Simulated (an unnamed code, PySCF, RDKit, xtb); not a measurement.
# C2H10BOPSi: ranking a sample of isomers

A sample of isomers of C2H10BOPSi is drawn. Aim: find which of them has the lowest free energy at 298.15 K, then its properties. The sample is small against all isomers, and the most stable one of this formula need not be in it.

The funnel: GFN2-xTB relaxations, single points with a density functional, relaxations at B3LYP-D3(BJ)/def2-SVP, harmonic vibrations (at GFN2-xTB), and a last energy at a higher level. All values are calculated.

## Step 1: Candidates

Isomers were taken from a list of plausible structures; this is a sample, not all of them. That gives 4 candidates.

```csv
label,SMILES,spin
c276,CB(C)[P@H][SiH2]O,singlet
c294,B[P@H][SiH2]OCC,singlet
c961,CCOB[P@H][SiH3],singlet
c974,COB(C)[P@H][SiH3],singlet
```

Candidates are built by distance geometry, with a force field where one applies, in up to four conformers (letters a to d).

## Step 2: First filter: tight binding

All 16 starts are relaxed the same way. One of them, c961b (taken from a list of plausible isomers, embedded by distance geometry and UFF), in full:

The input, start.xyz:

```xyz
16
c961b
C      2.223362    -1.242733     2.459134
C      1.854429    -0.571796     1.159440
B      1.523633     1.500285     0.009331
O      1.862883     0.861008     1.264035
P     -0.306563     1.856019    -0.381155
Si    -0.389869     0.528034    -2.138825
H      1.481529    -0.938144     3.220879
H      2.202290    -2.325883     2.346881
H      3.199772    -0.891830     2.772665
H      2.591279    -0.865147     0.404162
H      0.829037    -0.938784     0.829122
H      2.350436     1.711154    -0.767157
H     -0.007532     3.051654    -1.197269
H     -1.591614     0.782205    -2.917146
H      0.783457     0.796749    -2.997115
H     -0.356121    -0.842557    -1.681782
```

The run is started by

```bash
$ xtb start.xyz --gfn 2 --opt
```

Standard output, cut to the lines that bear on the results:

```text
* xtb version 6.7.1
[...]
          :  # basis functions                  46          :
[...]
          :  # electrons                        36          :
[...]
          :  Hamiltonian                  GFN2-xTB          :
[...]
          :  net charge                          0          :
          :  unpaired electrons                  0          :
[...]
   *** convergence criteria satisfied after 14 iterations ***
[...]
   *** GEOMETRY OPTIMIZATION CONVERGED AFTER 28 ITERATIONS ***
[...]
   *** convergence criteria satisfied after 3 iterations ***
[...]
         ::                     SUMMARY                     ::
         :::::::::::::::::::::::::::::::::::::::::::::::::::::
         :: total energy             -18.973129264523 Eh    ::
         :: gradient norm              0.000623390337 Eh/a0 ::
         :: HOMO-LUMO gap              3.941349801700 eV    ::
         ::.................................................::
         :: SCC energy               -19.161325741759 Eh    ::
         :: -> isotropic ES            0.055956464634 Eh    ::
         :: -> anisotropic ES          0.000271281868 Eh    ::
         :: -> anisotropic XC          0.005922725144 Eh    ::
         :: -> dispersion             -0.011042762611 Eh    ::
         :: repulsion energy           0.188196477235 Eh    ::
         :: add. restraining           0.000000000000 Eh    ::
         :: total charge              -0.000000000000 e     ::
         :::::::::::::::::::::::::::::::::::::::::::::::::::::
[...]
        18        2.0000           -0.3663628              -9.9692 (HOMO)
        19                         -0.2215209              -6.0279 (LUMO)
[...]
          | TOTAL ENERGY              -18.973129264523 Eh   |
          | GRADIENT NORM               0.000623390337 Eh/α |
          | HOMO-LUMO GAP               3.941349801700 eV   |
           -------------------------------------------------
[...]
```

## Step 3: The minima found

16 of the 16 relaxations converged. 16 distinct structures remain:

```csv
label,start,SMILES after,spin,energy (kcal/mol)
c961b,drawn,CCOB[P@H][SiH3],singlet,0.0
c961c,drawn,CCOB[P@H][SiH3],singlet,0.7
c961a,drawn,CCOB[P@H][SiH3],singlet,0.7
c961d,drawn,CCOB[P@H][SiH3],singlet,0.8
c294d,drawn,B[P@H][SiH2]OCC,singlet,1.0
c294c,drawn,B[P@H][SiH2]OCC,singlet,1.2
c294a,drawn,B[P@H][SiH2]OCC,singlet,1.6
c294b,drawn,B[P@H][SiH2]OCC,singlet,1.7
c276b,drawn,CB(C)[P@H][SiH2]O,singlet,4.2
c276a,drawn,CB(C)[P@H][SiH2]O,singlet,4.4
c276d,drawn,CB(C)[P@H][SiH2]O,singlet,4.6
c974a,drawn,COB(C)[P@H][SiH3],singlet,6.6
c974d,drawn,COB(C)[P@H][SiH3],singlet,6.6
c974b,drawn,COB(C)[P@H][SiH3],singlet,6.6
c276c,drawn,CB(C)[P@H][SiH2]O,singlet,6.7
c974c,drawn,COB(C)[P@H][SiH3],singlet,7.5
```

## Step 4: Single points on the low minima

A choice of the minima (the low ones first, few conformers of a pattern, up to a cap) and the lowest that fell apart get a single point at r2SCAN-D4/def2-SVP on the tight-binding geometry, and one at HF/STO-3G for comparison. The lowest singlets are also tried as triplets at the same geometry (label ending in t). Within 30 kcal/mol but not screened, among others: c961a, c961d, c294a, c294b, c276d, c974b, c276c, c974c. The first, c961b:

The input, input.yaml:

```yaml
crystal:
  periodic: [false, false, false]
  atoms:
    - {symbol: C, position_ang: [2.120865, -1.045398, 2.349401]}
    - {symbol: C, position_ang: [1.848104, -0.720012, 0.887136]}
    - {symbol: B, position_ang: [1.657613, 1.586264, 0.134748]}
    - {symbol: O, position_ang: [2.358637, 0.557069, 0.572599]}
    - {symbol: P, position_ang: [-0.222431, 1.540761, -0.194996]}
    - {symbol: Si, position_ang: [-0.253531, 0.388442, -2.097479]}
    - {symbol: H, position_ang: [1.604977, -0.334661, 2.990076]}
    - {symbol: H, position_ang: [1.770146, -2.047962, 2.576257]}
    - {symbol: H, position_ang: [3.187181, -0.985132, 2.551374]}
    - {symbol: H, position_ang: [2.351869, -1.443055, 0.234686]}
    - {symbol: H, position_ang: [0.766957, -0.753659, 0.687572]}
    - {symbol: H, position_ang: [2.261495, 2.581298, -0.012834]}
    - {symbol: H, position_ang: [-0.318474, 2.787100, -0.774668]}
    - {symbol: H, position_ang: [-1.394072, 0.889319, -2.860572]}
    - {symbol: H, position_ang: [0.955566, 0.488329, -2.924658]}
    - {symbol: H, position_ang: [-0.444495, -1.018468, -1.733442]}
basis:
  gaussian:
    orbitals: def2-SVP
hamiltonian:
  xc: {name: r2SCAN}
  dispersion: d4
scf:
  lower_state_search: off
```

The run is started by

```bash
$ dft run input.yaml --threads 4 --pin off --max-ram 7830MiB --events-out events.jsonl --progress --plain --runs-dir runs
```

Standard output, cut to the lines that bear on the results:

```text
Warning: RAYON_NUM_THREADS=4 ignored (pool sized by the plan → 4); use --threads N
Functional definition: r2SCAN
  name "r2SCAN"
[...]
1596 factors; their error is unknown
[...]
mean field -22114.43087599 eV, -812.6903449931 hartree, gradient 8.4e-6 eV, S^2 0.000000; 0 other end points of the search recorded, 0 dependent functions left out
reference -22114.43088875 eV, -812.6903454620 hartree; 32, 32 occupied and 110, 110 virtual orbitals, 1596 factors
Total energy: -22114.53337885 eV, -812.6941119035 hartree
Checks for a lower state left out: stability, starts, cluster_reference, orbital_swaps, neighbouring_geometries, increment
```

Run time: 1.9 s. Hardware: 4 threads of Arm Neoverse V1, shared host; peak memory 0.19 GiB.

Relative energies in kcal/mol, each column from its lowest structure that stays in one piece:

```csv
label,SMILES,spin,GFN2-xTB,HF/STO-3G,r2SCAN-D4/def2-SVP
c276a,CB(C)[P@H][SiH2]O,singlet,4.4,27.0,0.0
c276b,CB(C)[P@H][SiH2]O,singlet,4.2,27.3,0.9
c974d,COB(C)[P@H][SiH3],singlet,6.6,0.0,5.6
c974a,COB(C)[P@H][SiH3],singlet,6.6,0.3,6.4
c961c,CCOB[P@H][SiH3],singlet,0.7,5.3,13.5
c961b,CCOB[P@H][SiH3],singlet,0.0,7.5,14.6
c294c,B[P@H][SiH2]OCC,singlet,1.2,43.4,29.8
c294d,B[P@H][SiH2]OCC,singlet,1.0,43.9,31.9
c276at,CB(C)[P@H][SiH2]O,triplet,–,–,98.8
c974dt,COB(C)[P@H][SiH3],triplet,–,–,115.0
```

Measured from c276a, GFN2-xTB misplaces c294d by 35 kcal/mol against r2SCAN-D4/def2-SVP, so minima dropped on its energies alone could hide the lowest isomer.

## Step 5: Relaxing the best candidates

3 candidates are relaxed at B3LYP-D3(BJ)/def2-SVP (chosen among the lowest in one piece, one conformer a pattern). The first, c276a:

The input, input.yaml:

```yaml
basis:
  gaussian:
    orbitals: def2-SVP
crystal:
  periodic: [false, false, false]
  atoms:
    - {symbol: C, position_ang: [1.224425, -0.342560, 0.532546]}
    - {symbol: C, position_ang: [0.989703, -3.013412, -0.029965]}
    - {symbol: B, position_ang: [1.013956, -1.508145, -0.511720]}
    - {symbol: O, position_ang: [-0.502325, 1.722334, -2.386547]}
    - {symbol: P, position_ang: [0.895278, -1.104562, -2.332814]}
    - {symbol: Si, position_ang: [-0.942692, 0.160621, -2.445551]}
    - {symbol: H, position_ang: [0.495890, -0.407223, 1.340303]}
    - {symbol: H, position_ang: [2.202225, -0.428038, 1.007569]}
    - {symbol: H, position_ang: [1.155496, 0.656535, 0.105577]}
    - {symbol: H, position_ang: [1.289533, -3.146204, 1.007563]}
    - {symbol: H, position_ang: [1.630018, -3.643444, -0.647759]}
    - {symbol: H, position_ang: [-0.015991, -3.425023, -0.129506]}
    - {symbol: H, position_ang: [0.356524, -2.283517, -2.809791]}
    - {symbol: H, position_ang: [-1.568789, -0.170239, -3.728728]}
    - {symbol: H, position_ang: [-1.892139, 0.093070, -1.339866]}
    - {symbol: H, position_ang: [0.276551, 2.039898, -2.837242]}
hamiltonian:
  xc: {name: B3LYP}
  dispersion: d3bj
scf:
  lower_state_search: "off"
relax:
  f_tol: 0.006
```

The run is started by

```bash
$ dft run input.yaml --threads 4 --pin off --max-ram 7830MiB --events-out events.jsonl --progress --plain --runs-dir runs
```

Standard output:

```text
Warning: RAYON_NUM_THREADS=4 ignored (pool sized by the plan → 4); use --threads N
The last accepted step is kept in runs//last_step.txt (removed where the run ends without a failure and the disk answers)
Functional definition: B3LYP
  name "B3LYP"
  parameter a0 = 0.2
  parameter ax = 0.72
  parameter ac = 0.81
  exchange = (1 - a0 - ax)*slater_x + ax*b88_x + a0*exact_x
  correlation = (1 - ac)*vwn_rpa_c + ac*lyp_c
these checks for a lower state are left out or cut short: stability, starts, cluster_reference, orbital_swaps, neighbouring_geometries, increment
1531 factors; integrals over basis functions are off by at most 3.6e-4 eV
mean field evaluation 1: about -22107.1486 eV, gradient 7.8e1 eV
mean field evaluation 2: about -22092.3705 eV, gradient 1.1e2 eV
mean field evaluation 4: about -22120.4863 eV, gradient 5.0e0 eV
mean field evaluation 8: about -22120.5561 eV, gradient 7.0e-2 eV
mean field evaluation 16: about -22120.5561 eV, gradient 5.3e-6 eV
mean field -22120.55614479 eV, -812.9154444696 hartree, gradient 5.3e-6 eV, S^2 0.000000; 0 other end points of the search recorded, 0 dependent functions left out
the calculation of the forces begins
reference -22120.55643777 eV, -812.9154552362 hartree; 32, 32 occupied and 110, 110 virtual orbitals, 1531 factors
relax step   1: F+E_penalty+E_count = -22121.27325304 eV  Δ(F+E_penalty+E_count) = +0.000e0 eV  max|allowed force component| = 1.486e0 eV/Å  Δτ_max = 0.0000 Å  (15 SCF iters, accepted)
these checks for a lower state are left out or cut short: stability, starts, cluster_reference, orbital_swaps, neighbouring_geometries, increment
1531 factors; integrals over basis functions are off by at most 3.5e-4 eV
mean field -22120.69778395 eV, -812.9206496126 hartree, gradient 1.7e-6 eV, S^2 0.000000; 0 other end points of the search recorded, 0 dependent functions left out
the calculation of the forces begins
reference -22120.69807880 eV, -812.9206604482 hartree; 32, 32 occupied and 110, 110 virtual orbitals, 1531 factors
relax step   2: F+E_penalty+E_count = -22121.41206281 eV  Δ(F+E_penalty+E_count) = -1.388e-1 eV  max|allowed force component| = 7.519e-1 eV/Å  Δτ_max = 0.1087 Å  (19 SCF iters, accepted)
these checks for a lower state are left out or cut short: stability, starts, cluster_reference, orbital_swaps, neighbouring_geometries, increment
1531 factors; integrals over basis functions are off by at most 3.7e-4 eV
mean field evaluation 32: about -22120.7188 eV, gradient 1.9e-6 eV
mean field -22120.71875451 eV, -812.9214202665 hartree, gradient 1.9e-6 eV, S^2 0.000000; 0 other end points of the search recorded, 0 dependent functions left out
the calculation of the forces begins
reference -22120.71905002 eV, -812.9214311265 hartree; 32, 32 occupied and 110, 110 virtual orbitals, 1531 factors
relax step   3: F+E_penalty+E_count = -22121.43525977 eV  Δ(F+E_penalty+E_count) = -2.320e-2 eV  max|allowed force component| = 3.524e-1 eV/Å  Δτ_max = 0.1056 Å  (19 SCF iters, accepted)
[... from here on, the SCF cycles and remarks between the steps are left out ...]
relax step   4: F+E_penalty+E_count = -22121.44788274 eV  Δ(F+E_penalty+E_count) = -1.262e-2 eV  max|allowed force component| = 1.403e-1 eV/Å  Δτ_max = 0.0357 Å  (19 SCF iters, accepted)
relax step   5: F+E_penalty+E_count = -22121.45304231 eV  Δ(F+E_penalty+E_count) = -5.160e-3 eV  max|allowed force component| = 8.953e-2 eV/Å  Δτ_max = 0.0333 Å  (19 SCF iters, accepted)
relax step   6: F+E_penalty+E_count = -22121.45825605 eV  Δ(F+E_penalty+E_count) = -5.214e-3 eV  max|allowed force component| = 1.458e-1 eV/Å  Δτ_max = 0.0871 Å  (18 SCF iters, accepted)
relax step   7: F+E_penalty+E_count = -22121.46018393 eV  Δ(F+E_penalty+E_count) = -1.928e-3 eV  max|allowed force component| = 9.858e-2 eV/Å  Δτ_max = 0.0390 Å  (18 SCF iters, accepted)
relax step   8: F+E_penalty+E_count = -22121.46157993 eV  Δ(F+E_penalty+E_count) = -1.396e-3 eV  max|allowed force component| = 9.150e-2 eV/Å  Δτ_max = 0.0706 Å  (18 SCF iters, accepted)
relax step   9: F+E_penalty+E_count = -22121.46243038 eV  Δ(F+E_penalty+E_count) = -8.504e-4 eV  max|allowed force component| = 5.568e-2 eV/Å  Δτ_max = 0.0226 Å  (19 SCF iters, accepted)
relax step  10: F+E_penalty+E_count = -22121.46331366 eV  Δ(F+E_penalty+E_count) = -8.833e-4 eV  max|allowed force component| = 5.394e-2 eV/Å  Δτ_max = 0.0461 Å  (18 SCF iters, accepted)
relax step  11: F+E_penalty+E_count = -22121.46383876 eV  Δ(F+E_penalty+E_count) = -5.251e-4 eV  max|allowed force component| = 3.177e-2 eV/Å  Δτ_max = 0.0318 Å  (18 SCF iters, accepted)
relax step  12: F+E_penalty+E_count = -22121.46401668 eV  Δ(F+E_penalty+E_count) = -1.779e-4 eV  max|allowed force component| = 2.772e-2 eV/Å  Δτ_max = 0.0237 Å  (19 SCF iters, accepted)
relax step  13: F+E_penalty+E_count = -22121.46411302 eV  Δ(F+E_penalty+E_count) = -9.634e-5 eV  max|allowed force component| = 1.337e-2 eV/Å  Δτ_max = 0.0138 Å  (13 SCF iters, accepted)
relax step  14: F+E_penalty+E_count = -22121.46414639 eV  Δ(F+E_penalty+E_count) = -3.337e-5 eV  max|allowed force component| = 6.483e-3 eV/Å  Δτ_max = 0.0047 Å  (13 SCF iters, accepted)
these checks for a lower state are left out or cut short: stability, starts, cluster_reference, orbital_swaps, neighbouring_geometries, increment
1531 factors; integrals over basis functions are off by at most 4.7e-4 eV
mean field -22120.74109808 eV, -812.9222413775 hartree, gradient 2.0e-6 eV, S^2 0.000000; 0 other end points of the search recorded, 0 dependent functions left out
the calculation of the forces begins
reference -22120.74138909 eV, -812.9222520721 hartree; 32, 32 occupied and 110, 110 virtual orbitals, 1531 factors
relax step  15: F+E_penalty+E_count = -22121.46416110 eV  Δ(F+E_penalty+E_count) = -1.471e-5 eV  max|allowed force component| = 3.850e-3 eV/Å  Δτ_max = 0.0060 Å  (13 SCF iters, accepted)
Total energy: -22121.46445212 eV, -812.9488241482 hartree
Atom 0 at     1.117604    -0.304259     0.441353 Å, force    -0.001805    -0.001327     0.000636 eV/Å
Atom 1 at     1.022429    -3.007199     0.015519 Å, force    -0.002300     0.002252    -0.002159 eV/Å
Atom 2 at     1.004745    -1.534668    -0.534889 Å, force     0.001320    -0.000595     0.002284 eV/Å
Atom 3 at    -0.391891     1.720424    -2.121686 Å, force    -0.003850     0.003075     0.003639 eV/Å
Atom 4 at     0.929011    -1.181749    -2.410217 Å, force     0.000600     0.002005    -0.002453 eV/Å
Atom 5 at    -0.886865     0.157667    -2.460631 Å, force     0.001418     0.002241    -0.003166 eV/Å
Atom 6 at     0.517312    -0.463747     1.354082 Å, force     0.000499     0.000670    -0.000482 eV/Å
Atom 7 at     2.169484    -0.252963     0.784960 Å, force     0.000321    -0.000499    -0.001129 eV/Å
Atom 8 at     0.861564     0.674826     0.009903 Å, force     0.000373    -0.000602    -0.000092 eV/Å
Atom 9 at     1.597469    -3.112496     0.950705 Å, force     0.001696    -0.000322     0.003175 eV/Å
Atom 10 at     1.353430    -3.770345    -0.705075 Å, force     0.001081    -0.001192    -0.000809 eV/Å
Atom 11 at    -0.028082    -3.251892     0.272057 Å, force    -0.001552    -0.000453     0.000972 eV/Å
Atom 12 at     0.368467    -2.377282    -2.947765 Å, force     0.000168    -0.001178     0.000562 eV/Å
Atom 13 at    -1.493958     0.017826    -3.819076 Å, force    -0.000246     0.000043     0.000247 eV/Å
Atom 14 at    -1.924868    -0.138528    -1.438921 Å, force     0.000822    -0.001284     0.000815 eV/Å
Atom 15 at     0.391814     2.024475    -2.596250 Å, force     0.001452    -0.002836    -0.002041 eV/Å
Dipole moment:     0.106271    -0.111988     0.014125 e Å
Checks for a lower state left out: stability, starts, cluster_reference, orbital_swaps, neighbouring_geometries, increment
```

It took 36 s on 4 threads of Arm Neoverse V1, shared host; peak memory 0.36 GiB.

Energy change by step (eV): 0.0000, -0.1388, -0.1620, -0.1746, -0.1798, -0.1850, -0.1869, -0.1883, -0.1892, -0.1901, -0.1906, -0.1908, -0.1909, -0.1909, -0.1909.

After the run. Bond lengths: C1–B3 1.575 Å, C2–B3 1.572 Å, B3–P5 1.910 Å, O4–Si6 1.674 Å, P5–Si6 2.257 Å, C1–H7 1.104 Å, C1–H8 1.108 Å, C1–H9 1.100 Å, C2–H10 1.103 Å, C2–H11 1.101 Å, C2–H12 1.109 Å, P5–H13 1.426 Å, Si6–H14 1.494 Å, Si6–H15 1.486 Å, O4–H16 0.965 Å. Some angles: C1–B3–C2 120.9°, C1–B3–P5 117.9°, C2–B3–P5 121.2°, B3–P5–Si6 99.4°, O4–Si6–P5 108.2°, B3–C1–H7 111.1°, B3–C1–H8 107.2°, B3–C1–H9 115.8°, B3–C2–H10 113.1°, B3–C2–H11 115.1°.

(Continued in part 2 of 3.)
